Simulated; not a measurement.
# The pair K···H₃Sb, charge +1: a pair, distance and angle

How does the energy of the pair K···H₃Sb, charge +1 change over two coordinates at once? A grid of runs gives the map.

The runs use an electronic-structure code; RHF/def2-TZVPD.

## 1. Where the work starts

5 atoms, charge 1, spin multiplicity 1.

Atoms are counted from 1 here; the program's logs count them from 0.

Bond lengths: Sb2–H3 1.715 Å, Sb2–H4 1.714 Å, Sb2–H5 1.714 Å. Angles: H3–Sb2–H4 94.5°, H3–Sb2–H5 94.5°, H4–Sb2–H5 94.6°.

Geometry (Å):

```xyz
5
charge 1, multiplicity 1
K    -0.1281    0.2069   -3.4650
Sb    0.0020   -0.0031    0.1876
H     0.6131   -1.3995    0.9726
H    -1.4006    0.1004    1.1679
H     0.9137    1.0954    1.1370
```

This geometry comes from a loose relaxation at PBE in a small basis, which is not shown.

## 2. Relaxing the molecule

Input file input.yaml:

```yaml
crystal:
  periodic: [false, false, false]
  atoms:
    - { symbol: K, position_ang: [-0.12812, 0.206931, -3.465014] }
    - { symbol: Sb, position_ang: [0.00197, -0.003126, 0.187588] }
    - { symbol: H, position_ang: [0.613082, -1.399539, 0.972595] }
    - { symbol: H, position_ang: [-1.400636, 0.100381, 1.167876] }
    - { symbol: H, position_ang: [0.913704, 1.095353, 1.136955] }
total_charge: 1
basis:
  gaussian: { orbitals: def2-TZVPD }
hamiltonian:
  xc: hf
output:
  forces: true
relax:
  f_tol: 0.003
  max_steps: 120
```

Run with:

```sh
$ dft run input.yaml --threads 1 --pin off --max-ram 2560MiB --backend cpu --events-out ev --progress --plain --runs-dir out
```

What it wrote, shortened:

```text
Warning: RAYON_NUM_THREADS=1 ignored (pool sized by the plan → 1); use --threads N
[...]
Functional definition: HF
[...]
1180 factors; integrals over basis functions are off by at most 2.4e-4 eV
[...]
mean field -22857.47219628 eV, -839.9966098622 hartree, gradient 2.5e-5 eV, S^2 0.000000; 0 other end points of the search recorded, 0 dependent functions left out
[...]
reference -22857.47219628 eV, -839.9966098622 hartree; 22, 22 occupied and 97, 97 virtual orbitals, 1180 factors
relax step   1: F+E_penalty+E_count = -22857.47219628 eV  Δ(F+E_penalty+E_count) = +0.000e0 eV  max|allowed force component| = 1.282e0 eV/Å  Δτ_max = 0.0000 Å  (31 SCF iters, accepted)
[...]
relax step   4: F+E_penalty+E_count = -22857.51731665 eV  Δ(F+E_penalty+E_count) = -6.627e-4 eV  max|allowed force component| = 1.876e-2 eV/Å  Δτ_max = 0.0199 Å  (24 SCF iters, accepted)
[...]
relax step   5: F+E_penalty+E_count = -22857.51741959 eV  Δ(F+E_penalty+E_count) = -1.029e-4 eV  max|allowed force component| = 1.574e-3 eV/Å  Δτ_max = 0.0114 Å  (23 SCF iters, accepted)
1180 factors; integrals over basis functions are off by at most 2.5e-4 eV
mean field -22857.51741959 eV, -839.9982717881 hartree, gradient 1.5e-5 eV, S^2 0.000000; 1 other end points of the search recorded, 0 dependent functions left out
[...]
reference -22857.51741959 eV, -839.9982717881 hartree; 22, 22 occupied and 97, 97 virtual orbitals, 1180 factors
Total energy: -22857.51741959 eV, -839.9982717881 hartree
Atom 0 at    -0.133706     0.216027    -3.518784 Å, force    -0.000373     0.000611    -0.000845 eV/Å
Atom 1 at     0.008309    -0.013391     0.250835 Å, force     0.000954    -0.001574    -0.000975 eV/Å
Atom 2 at     0.613852    -1.401343     0.980612 Å, force    -0.000267     0.000511     0.001263 eV/Å
Atom 3 at    -1.402226     0.101576     1.157735 Å, force     0.000041     0.000318     0.000196 eV/Å
Atom 4 at     0.913771     1.097132     1.129601 Å, force    -0.000355     0.000134     0.000361 eV/Å
Dipole moment:    -0.088797     0.143450    -2.354497 e Å
```

Run time: 16 s. Hardware: 1 thread of Arm Neoverse V2, shared host; peak memory 0.24 GiB.

Energy and force along the way: (the energy doesn't fall at every step)

```
step  energy from step 1 (eV)  largest force component (eV/Å)
   1                   0.0000                          1.2820
   2                   0.0122                          0.9941
   3                  -0.0445                          0.0767
   4                  -0.0451                          0.0188
   5                  -0.0452                          0.0016
```

Bonds that changed most:

```
  bond  before (Å)  after (Å)  change (Å)
Sb2–H3       1.715      1.681      -0.034
Sb2–H5       1.714      1.681      -0.034
Sb2–H4       1.714      1.681      -0.033
```

## 3. The part SbH3 alone

Input file input.yaml:

```yaml
crystal:
  periodic: [false, false, false]
  atoms:
    - { symbol: Sb, position_ang: [0.008309, -0.013391, 0.250835] }
    - { symbol: H, position_ang: [0.613852, -1.401343, 0.980612] }
    - { symbol: H, position_ang: [-1.402226, 0.101576, 1.157735] }
    - { symbol: H, position_ang: [0.913771, 1.097132, 1.129601] }
basis:
  gaussian: { orbitals: def2-TZVPD }
hamiltonian:
  xc: hf
output:
  forces: true
```

Run with:

```sh
$ dft run input.yaml --threads 1 --pin off --max-ram 2560MiB --backend cpu --events-out ev --progress --plain --runs-dir out
```

What it wrote, shortened:

```text
Warning: RAYON_NUM_THREADS=1 ignored (pool sized by the plan → 1); use --threads N
[...]
[... 1 set-up line as earlier in the session ...]
[...]
696 factors; their error is unknown
[...]
mean field -6557.38335496 eV, -240.9793935409 hartree, gradient 1.6e-5 eV, S^2 0.000000; 0 other end points of the search recorded, 0 dependent functions left out
[...]
reference -6557.38335496 eV, -240.9793935409 hartree; 13, 13 occupied and 70, 70 virtual orbitals, 696 factors
Total energy: -6557.38335496 eV, -240.9793935409 hartree
Atom 0 at     0.008309    -0.013391     0.250835 Å, force    -0.032795     0.053012    -0.849860 eV/Å
Atom 1 at     0.613852    -1.401343     0.980612 Å, force     0.040832    -0.087354     0.276768 eV/Å
Atom 2 at    -1.402226     0.101576     1.157735 Å, force    -0.064786    -0.008938     0.287390 eV/Å
Atom 3 at     0.913771     1.097132     1.129601 Å, force     0.056749     0.043280     0.285702 eV/Å
Dipole moment:     0.000657    -0.001061     0.017657 e Å
```

Wall time 0.47 s (1 thread of Arm Neoverse V2, shared host); peak memory 0.11 GiB.

## 4. The part K+ alone

Input file input.yaml:

```yaml
crystal:
  periodic: [false, false, false]
  atoms:
    - { symbol: K, position_ang: [-0.133706, 0.216027, -3.518784] }
total_charge: 1
basis:
  gaussian: { orbitals: def2-TZVPD }
hamiltonian:
  xc: hf
```

Run with:

```sh
$ dft run input.yaml --threads 1 --pin off --max-ram 2560MiB --backend cpu --events-out ev --progress --plain --runs-dir out
```

What it wrote:

```text
Warning: RAYON_NUM_THREADS=1 ignored (pool sized by the plan → 1); use --threads N
Engine: dft, aarch64-unknown-linux-gnu
[... 1 set-up line as earlier in the session ...]
  exchange = exact_x
  correlation = 0
373 factors; their error is unknown
mean field evaluation 1: about -16299.4476 eV, gradient 2.1e-1 eV
mean field evaluation 2: about -16299.4476 eV, gradient 2.1e-1 eV
mean field evaluation 4: about -16299.7844 eV, gradient 2.1e-1 eV
mean field evaluation 8: about -16299.7844 eV, gradient 1.8e-1 eV
mean field -16299.78447941 eV, -599.0060312276 hartree, gradient 1.7e-5 eV, S^2 0.000000; 0 other end points of the search recorded, 0 dependent functions left out
reference -16299.78447941 eV, -599.0060312276 hartree; 9, 9 occupied and 27, 27 virtual orbitals, 373 factors
Total energy: -16299.78447941 eV, -599.0060312276 hartree
```

It took 0.07 s on 1 thread of Arm Neoverse V2, shared host; peak memory 0.062 GiB.

## 5. The grid

The axes are (1) distance Sb2···K1: 13 values from 3.175 to 5.175 Å; (2) turn of K1 about Sb2: 13 values from −60 to 60 °.

Nothing else is relaxed (both partners rigid). Energies count from the ion and the molecule far apart, frozen as in the relaxed pair, each in its own basis (no counterpoise correction).

Of the runs on the grid, 3 are shown in the steps below; the others differ only in the two coordinates.

## 6. The run at distance Sb2···K1 = 3.762 Å, turn of K1 about Sb2 = 0°

Input file input.yaml:

```yaml
crystal:
  periodic: [false, false, false]
  atoms:
    - { symbol: K, position_ang: [-0.133057, 0.214979, -3.501565] }
    - { symbol: Sb, position_ang: [0.008309, -0.013391, 0.250835] }
    - { symbol: H, position_ang: [0.613852, -1.401343, 0.980612] }
    - { symbol: H, position_ang: [-1.402226, 0.101576, 1.157735] }
    - { symbol: H, position_ang: [0.913771, 1.097132, 1.129601] }
total_charge: 1
basis:
  gaussian: { orbitals: def2-TZVPD }
hamiltonian:
  xc: hf
output:
  forces: true
```

Run with:

```sh
$ dft run input.yaml --threads 1 --pin off --max-ram 2560MiB --backend cpu --events-out ev --progress --plain --runs-dir out
```

What it wrote, shortened:

```text
Warning: RAYON_NUM_THREADS=1 ignored (pool sized by the plan → 1); use --threads N
[...]
[... 1 set-up line as earlier in the session ...]
[...]
1076 factors; integrals over basis functions are off by at most 8.0e-4 eV
[...]
mean field -22857.51729614 eV, -839.9982672515 hartree, gradient 1.0e-5 eV, S^2 0.000000; 0 other end points of the search recorded, 0 dependent functions left out
[...]
reference -22857.51729614 eV, -839.9982672515 hartree; 22, 22 occupied and 97, 97 virtual orbitals, 1076 factors
Total energy: -22857.51729614 eV, -839.9982672515 hartree
Atom 0 at    -0.133057     0.214979    -3.501565 Å, force    -0.000847     0.001378    -0.013361 eV/Å
Atom 1 at     0.008309    -0.013391     0.250835 Å, force     0.001561    -0.002536     0.015007 eV/Å
Atom 2 at     0.613852    -1.401343     0.980612 Å, force    -0.000499     0.001019     0.000159 eV/Å
Atom 3 at    -1.402226     0.101576     1.157735 Å, force     0.000486     0.000334    -0.000988 eV/Å
Atom 4 at     0.913771     1.097132     1.129601 Å, force    -0.000701    -0.000194    -0.000817 eV/Å
Dipole moment:    -0.088267     0.142594    -2.340416 e Å
```

Run time: 2.3 s. Hardware: 1 thread of Arm Neoverse V2, shared host; peak memory 0.21 GiB.

That is −33.7 kJ/mol from the zero.

## 7. Point distance Sb2···K1 = 3.337 Å, turn of K1 about Sb2 = 20°

input.yaml: that of step 6 with these lines changed.

```diff
@@ -3,3 +3,3 @@
   atoms:
-    - { symbol: K, position_ang: [-0.133057, 0.214979, -3.501565] }
+    - { symbol: K, position_ang: [0.965987, 0.558525, -2.894214] }
     - { symbol: Sb, position_ang: [0.008309, -0.013391, 0.250835] }
```

Run with:

```sh
$ dft run input.yaml --threads 1 --pin off --max-ram 2560MiB --backend cpu --events-out ev --progress --plain --runs-dir out
```

What it wrote, shortened:

```text
Warning: RAYON_NUM_THREADS=1 ignored (pool sized by the plan → 1); use --threads N
[...]
[... 1 set-up line as earlier in the session ...]
[...]
1075 factors; integrals over basis functions are off by at most 7.6e-4 eV
[...]
mean field -22857.36798083 eV, -839.9927800150 hartree, gradient 1.0e-5 eV, S^2 0.000000; 0 other end points of the search recorded, 0 dependent functions left out
[...]
reference -22857.36798083 eV, -839.9927800150 hartree; 22, 22 occupied and 97, 97 virtual orbitals, 1075 factors
Total energy: -22857.36798083 eV, -839.9927800150 hartree
Atom 0 at     0.965987     0.558525    -2.894214 Å, force     0.133338     0.098114    -0.621175 eV/Å
Atom 1 at     0.008309    -0.013391     0.250835 Å, force    -0.232268    -0.146191     0.616311 eV/Å
Atom 2 at     0.613852    -1.401343     0.980612 Å, force     0.012354     0.014923     0.012281 eV/Å
Atom 3 at    -1.402226     0.101576     1.157735 Å, force     0.050302     0.012022    -0.112832 eV/Å
Atom 4 at     0.913771     1.097132     1.129601 Å, force     0.036273     0.021132     0.105416 eV/Å
Dipole moment:     0.569230     0.343037    -1.901811 e Å
```

Run time: 2.3 s. Hardware: 1 thread of Arm Neoverse V2, shared host; peak memory 0.21 GiB.

Energy on the map's scale: −19.3 kJ/mol.

## 8. Point distance Sb2···K1 = 5.175 Å, turn of K1 about Sb2 = 20°

input.yaml: that of step 7 with these lines changed.

```diff
@@ -3,3 +3,3 @@
   atoms:
-    - { symbol: K, position_ang: [0.965987, 0.558525, -2.894214] }
+    - { symbol: K, position_ang: [1.493471, 0.873533, -4.626488] }
     - { symbol: Sb, position_ang: [0.008309, -0.013391, 0.250835] }
```

Run with:

```sh
$ dft run input.yaml --threads 1 --pin off --max-ram 2560MiB --backend cpu --events-out ev --progress --plain --runs-dir out
```

What it wrote, shortened:

```text
Warning: RAYON_NUM_THREADS=1 ignored (pool sized by the plan → 1); use --threads N
[...]
[... 1 set-up line as earlier in the session ...]
[...]
1075 factors; integrals over basis functions are off by at most 8.0e-4 eV
[...]
mean field -22857.32082517 eV, -839.9910470765 hartree, gradient 9.6e-6 eV, S^2 0.000000; 0 other end points of the search recorded, 0 dependent functions left out
[...]
reference -22857.32082517 eV, -839.9910470765 hartree; 22, 22 occupied and 97, 97 virtual orbitals, 1075 factors
Total energy: -22857.32082517 eV, -839.9910470765 hartree
Atom 0 at     1.493471     0.873533    -4.626488 Å, force    -0.046390    -0.022065     0.089335 eV/Å
Atom 1 at     0.008309    -0.013391     0.250835 Å, force    -0.016017     0.022471    -0.465087 eV/Å
Atom 2 at     0.613852    -1.401343     0.980612 Å, force     0.025947    -0.031412     0.126734 eV/Å
Atom 3 at    -1.402226     0.101576     1.157735 Å, force    -0.005285     0.003320     0.068139 eV/Å
Atom 4 at     0.913771     1.097132     1.129601 Å, force     0.041745     0.027686     0.180879 eV/Å
Dipole moment:     1.020036     0.609939    -3.359519 e Å
```

Run time: 2.2 s. Hardware: 1 thread of Arm Neoverse V2, shared host; peak memory 0.2 GiB.

Energy on the map's scale: −14.8 kJ/mol.

## 9. The map

169 points were computed. Energies in kJ/mol, from the ion and the molecule far apart, frozen as in the relaxed pair, each in its own basis (no counterpoise correction):

```tsv
turn of K1 about Sb2 (°) ↓, distance Sb2···K1 (Å) →	3.175	3.236	3.337	3.462	3.604	3.762	3.932	4.115	4.308	4.512	4.724	4.945	5.175
60	6.8	2.1	−3.6	−8.3	−11.1	−12.4	−12.5	−11.8	−10.7	−9.4	−8.0	−6.8	−5.7
50	3.9	−1.1	−7.3	−12.3	−15.4	−16.7	−16.7	−15.8	−14.3	−12.6	−10.9	−9.4	−7.9
40	0.7	−4.8	−11.5	−16.9	−20.2	−21.6	−21.4	−20.2	−18.4	−16.3	−14.2	−12.2	−10.4
30	−2.7	−8.5	−15.7	−21.5	−25.0	−26.4	−26.0	−24.5	−22.3	−19.8	−17.3	−14.9	−12.8
20	−5.6	−11.7	−19.3	−25.3	−28.9	−30.3	−29.8	−28.0	−25.5	−22.7	−19.9	−17.2	−14.8
10	−7.6	−13.9	−21.7	−27.9	−31.5	−32.8	−32.2	−30.3	−27.6	−24.6	−21.5	−18.7	−16.0
0	−8.3	−14.6	−22.5	−28.8	−32.4	−33.7	−33.1	−31.1	−28.3	−25.2	−22.1	−19.2	−16.5
−10	−7.6	−13.9	−21.7	−27.9	−31.6	−32.8	−32.2	−30.3	−27.6	−24.6	−21.5	−18.7	−16.0
−20	−5.7	−11.8	−19.4	−25.4	−29.0	−30.3	−29.8	−28.1	−25.6	−22.7	−19.9	−17.2	−14.8
−30	−2.9	−8.7	−16.0	−21.7	−25.2	−26.5	−26.2	−24.6	−22.4	−19.9	−17.4	−15.0	−12.9
−40	0.2	−5.2	−12.0	−17.4	−20.6	−22.0	−21.8	−20.5	−18.6	−16.5	−14.4	−12.4	−10.6
−50	3.1	−1.9	−8.1	−13.0	−16.1	−17.4	−17.3	−16.3	−14.8	−13.0	−11.3	−9.6	−8.2
−60	6.0	1.3	−4.7	−9.3	−12.2	−13.5	−13.5	−12.7	−11.4	−10.0	−8.6	−7.3	−6.1
```

The largest force on an atom (eV/Å) at each point:

```
turn of K1 about Sb2 (°) ↓, distance Sb2···K1 (Å) →  3.175  3.236  3.337  3.462  3.604  3.762  3.932  4.115  4.308  4.512  4.724  4.945  5.175
                                                 60   1.23   1.07   0.87   0.71   0.62   0.57   0.57   0.58   0.60   0.62   0.63   0.65   0.67
                                                 50   1.15   0.97   0.73   0.53   0.41   0.38   0.39   0.43   0.46   0.50   0.53   0.56   0.58
                                                 40   1.13   0.92   0.65   0.42   0.27   0.27   0.27   0.32   0.38   0.42   0.46   0.49   0.52
                                                 30   1.15   0.94   0.65   0.38   0.19   0.19   0.20   0.26   0.33   0.38   0.42   0.45   0.49
                                                 20   1.19   0.97   0.67   0.40   0.18   0.12   0.14   0.23   0.30   0.36   0.40   0.43   0.47
                                                 10   1.23   1.01   0.70   0.42   0.19   0.06   0.12   0.22   0.29   0.34   0.39   0.42   0.46
                                                  0   1.24   1.02   0.72   0.43   0.20   0.02   0.12   0.22   0.29   0.34   0.38   0.42   0.45
                                                −10   1.23   1.01   0.70   0.42   0.19   0.06   0.12   0.22   0.29   0.34   0.39   0.42   0.46
                                                −20   1.19   0.97   0.68   0.40   0.17   0.13   0.14   0.23   0.30   0.36   0.40   0.43   0.47
                                                −30   1.16   0.94   0.65   0.39   0.21   0.21   0.21   0.27   0.33   0.38   0.42   0.46   0.49
                                                −40   1.14   0.94   0.67   0.43   0.29   0.29   0.29   0.33   0.38   0.43   0.46   0.50   0.53
                                                −50   1.17   0.99   0.75   0.56   0.44   0.40   0.41   0.44   0.48   0.51   0.54   0.56   0.59
                                                −60   1.25   1.10   0.90   0.74   0.65   0.60   0.59   0.60   0.62   0.63   0.65   0.66   0.68
```

## 10. Results

| quantity | value |
| --- | --- |
| lowest point | distance Sb2···K1 = 3.762 Å, turn of K1 about Sb2 = 0°, −33.7 kJ/mol |
| highest computed point | distance Sb2···K1 = 3.175 Å, turn of K1 about Sb2 = 60°, 40.5 kJ/mol above the lowest |
| largest force on an atom (eV/Å) | 0.02 at distance Sb2···K1 = 3.762 Å, turn of K1 about Sb2 = 0° to 1.25 at distance Sb2···K1 = 3.175 Å, turn of K1 about Sb2 = −60°; 0.02 at the lowest point |
| time for the whole task | 6.9 min on 1 thread, shared host |

In words: The lowest computed point is at distance Sb2···K1 = 3.762 Å, turn of K1 about Sb2 = 0°, −33.7 kJ/mol from the ion and the molecule far apart, frozen as in the relaxed pair, each in its own basis (no counterpoise correction). The grid is coarse, so the true minimum lies between grid points and may sit elsewhere than the lowest one. No other kind of well shows on this grid. The highest computed point, distance Sb2···K1 = 3.175 Å, turn of K1 about Sb2 = 60°, lies 40.5 kJ/mol above the lowest. Round the minimum the two coordinates are nearly uncoupled. Without a counterpoise correction the wells come out somewhat too deep.
